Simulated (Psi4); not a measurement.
# GaPH4 (SMILES [PH2][GaH2]): HF/def2-SVPD

Aim: the vertical singlet–triplet gap of GaPH4 at HF/def2-SVPD, from 2 runs. 

The calculation is run with Psi4 1.11.

2 further runs of the same task are left out: 2 set aside as unsound or not needed.

## Step 1: The system as given

The species is GaPH4 (6 atoms), meant as a singlet with charge 0. SMILES: `[PH2][GaH2]`. Geometry: a GFN2-xTB relaxation, a rough one for these elements and not checked as a minimum.

Bond lengths: P1–Ga2 2.331 Å, P1–H3 1.404 Å, P1–H4 1.403 Å, Ga2–H5 1.599 Å, Ga2–H6 1.592 Å. Angles: P1–Ga2–H5 125.6°, P1–Ga2–H6 126.0°, Ga2–P1–H3 89.9°, Ga2–P1–H4 89.8°, H5–Ga2–H6 108.4°, H3–P1–H4 91.5°.

## Step 2: Energy and forces at HF/def2-SVPD

calc.dat reads:

```
memory 1600 mb

molecule geom {
  P     -0.669110    -1.333910     0.250930
  Ga    -0.065680     0.909150     0.060020
  H      0.593750    -1.624770     0.792310
  H     -0.203860    -1.564710    -1.052890
  H      0.702380     1.562830    -1.180390
  H     -0.357480     2.051420     1.130020
  units angstrom
  symmetry c1
}

set {
  puream true
  e_convergence 1e-09
  d_convergence 1e-08
  scf_type pk
}

e, wfn = gradient("scf/def2-SVPD", return_wfn=True)
oeprop(wfn, "MULLIKEN_CHARGES", "MAYER_INDICES", "DIPOLE", title="SCF")
print_variables()
```

Command:

```bash
$ psi4 -i calc.dat -o calc.out -n 1
```

calc.out:

```text
[...]
  Running in c1 symmetry.
[...]
  Nuclear repulsion =  155.081785204724724
[...]
  Multiplicity = 1
[...]
  Nalpha       = 25
  Nbeta        = 25
[...]
    Number of basis functions: 94
[...]
   @RHF iter   1: -2264.23999364502015   -2.80829e+00   2.51652e-02 DIIS/ADIIS
[...]
   @RHF iter  12: -2265.94630939589888   -2.63753e-11   9.70503e-09 DIIS
[...]
    Orbital Energies [Eh]
    ---------------------
    Doubly Occupied:
       1A   -378.798059     2A    -79.914706     3A    -48.166532
       4A    -42.508670     5A    -42.505277     6A    -42.505171
       7A     -7.483172     8A     -6.404135     9A     -5.381959
      10A     -5.381415    11A     -5.380772    12A     -4.503155
      13A     -4.495787    14A     -4.495248    15A     -1.213337
      16A     -1.209403    17A     -1.208601    18A     -1.204350
      19A     -1.201895    20A     -0.845259    21A     -0.574797
      22A     -0.526813    23A     -0.443271    24A     -0.407503
      25A     -0.363309
[...]
  @RHF Final Energy: -2265.94630939589888
   => Energetics <=
    Nuclear Repulsion Energy =            155.0817852047247243
    One-Electron Energy =               -3467.8109952988252189
    Two-Electron Energy =                1046.7829006982015017
    Total Energy =                      -2265.9463093958988793
[...]
  -Total Gradient:
     Atom            X                  Y                   Z
    ------   -----------------  -----------------  -----------------
       1        0.001698474659    -0.001059218291     0.002724192478
       2       -0.003672300721    -0.023026515744     0.001159333447
       3       -0.004584744118     0.002911592358    -0.007477038038
       4        0.002138688934     0.005286356288     0.006574068759
       5        0.002581566988     0.008596952410    -0.000033455781
       6        0.001838314272     0.007290832932    -0.002947100869
[...]
 Multipole Moments:
 ------------------------------------------------------------------------------------
     Multipole            Electronic (a.u.)      Nuclear  (a.u.)        Total (a.u.)
 ------------------------------------------------------------------------------------
 L = 1.  Multiply by 2.5417464519 to convert [e a0] to [Debye]
 Dipole X            :         -0.6915870            0.8583624            0.1667754
 Dipole Y            :          3.4329850           -3.5455803           -0.1125952
 Dipole Z            :          0.4209119           -0.5007641           -0.0798522
 Magnitude           :                                                    0.2164904
[...]
  Mulliken Charges: (a.u.)
   Center  Symbol    Alpha    Beta     Spin     Total
       1     P     7.71922  7.71922  0.00000 -0.43844
       2    GA    15.25809 15.25809  0.00000  0.48382
       3     H     0.43895  0.43895  0.00000  0.12209
       4     H     0.41570  0.41570  0.00000  0.16860
       5     H     0.58422  0.58422  0.00000 -0.16844
       6     H     0.58382  0.58382  0.00000 -0.16764
   Total alpha = 25.00000, Total beta = 25.00000, Total charge =  0.00000
  Mayer Bond Indices:
[...]
```

Wall time 4.5 s (1 thread of AMD EPYC 9R45 (Zen 5), shared host); peak memory 0.35 GiB.

## Step 3: The triplet: the energy at UHF/def2-SVPD

input.inp reads:

```
memory 1600 MB

molecule molecule1 {
  0 3
  P     -0.669110    -1.333910     0.250930
  Ga    -0.065680     0.909150     0.060020
  H      0.593750    -1.624770     0.792310
  H     -0.203860    -1.564710    -1.052890
  H      0.702380     1.562830    -1.180390
  H     -0.357480     2.051420     1.130020
  units angstrom
  symmetry c1
}

set basis def2-SVPD
set reference uhf
set puream true
set e_convergence 1e-09
set d_convergence 1e-08
set scf_type pk
set maxiter 200

energy_value, wavefunction = energy("scf", return_wfn=True)
oeprop(wavefunction, "DIPOLE", "QUADRUPOLE", "LOWDIN_CHARGES")
print_variables()
```

Command:

```bash
$ psi4 -n 1 input.inp input.out
```

input.out:

```text
[...]
  Running in c1 symmetry.
[...]
  Nuclear repulsion =  155.081785204724724
[...]
  Multiplicity = 3
[...]
  Nalpha       = 26
  Nbeta        = 24
[...]
    Number of basis functions: 94
[...]
   @UHF iter   1: -2263.94040453981825   -2.50870e+00   2.55061e-02 DIIS/ADIIS
[...]
   @UHF iter  24: -2265.79959183891879   -8.18545e-12   7.23653e-09 DIIS
[...]
   @S^2 Observed:                2.030795442E+00
[...]
    Orbital Energies [Eh]
    ---------------------
    Alpha Occupied:
       1A   -378.769429     2A    -80.020908     3A    -48.137439
       4A    -42.479430     5A    -42.477829     6A    -42.476117
       7A     -7.587665     8A     -6.375878     9A     -5.496463
      10A     -5.483688    11A     -5.481858    12A     -4.473077
      13A     -4.471547    14A     -4.465864    15A     -1.184297
      16A     -1.180452    17A     -1.179508    18A     -1.174284
      19A     -1.173701    20A     -0.942569    21A     -0.601417
      22A     -0.596821    23A     -0.522297    24A     -0.453277
      25A     -0.385793    26A     -0.197239
    Alpha Virtual:
[...]
  @UHF Final Energy: -2265.79959183891879
   => Energetics <=
    Nuclear Repulsion Energy =            155.0817852047247243
    One-Electron Energy =               -3467.1173205355066784
    Two-Electron Energy =                1046.2359434918628267
    Total Energy =                      -2265.7995918389187864
  UHF NO Occupations:
  HONO-2 :   24  A 1.9898434
  HONO-1 :   25  A 1.0000000
[...]
 Multipole Moments:
 ------------------------------------------------------------------------------------
     Multipole            Electronic (a.u.)      Nuclear  (a.u.)        Total (a.u.)
 ------------------------------------------------------------------------------------
 L = 1.  Multiply by 2.5417464519 to convert [e a0] to [Debye]
 Dipole X            :         -1.1924140            0.8583624           -0.3340516
 Dipole Y            :          1.4238278           -3.5455803           -2.1217525
 Dipole Z            :          0.5348622           -0.5007641            0.0340981
 Magnitude           :                                                    2.1481589
 L = 2.  Multiply by 1.3450342976 to convert [e a0^2] to [Debye ang]
 Quadrupole XX       :        -45.7153268           18.9185335          -26.7967932
 Quadrupole XY       :        -46.2286432           47.0971598            0.8685166
[...]
```

Wall time 2.5 s (1 thread of AMD EPYC 9R45 (Zen 5), shared host); peak memory 0.35 GiB.

## Step 4: Outcome

At HF/def2-SVPD:

| quantity | value |
| --- | --- |
| singlet: total energy | -2265.94631 Eh |
| singlet: dipole moment | 0.55 D |
| singlet: HOMO energy | -9.89 eV |
| singlet: LUMO energy | 0.99 eV |
| singlet: HOMO–LUMO gap | 10.88 eV |
| singlet: largest force on an atom | 1.201 eV/Å |
| triplet: total energy | -2265.79959 Eh |
| triplet: dipole moment | 5.46 D |
| triplet: HOMO energy (highest over α and β) | -5.37 eV |
| triplet: LUMO energy (lowest over α and β) | -2.28 eV |
| triplet: ⟨S²⟩ | 2.031 |
| vertical energy of the triplet above the singlet | 3.992 eV |

What this shows: At this shape the triplet lies 3.99 eV (385 kJ/mol) above the singlet. The largest force (singlet) is 1.20 eV/Å: the shape isn't a stationary point for this species at this level. Mulliken charges (singlet) run from -0.44 on P1 to +0.48 on Ga2; in a basis this large or diffuse they mean little.
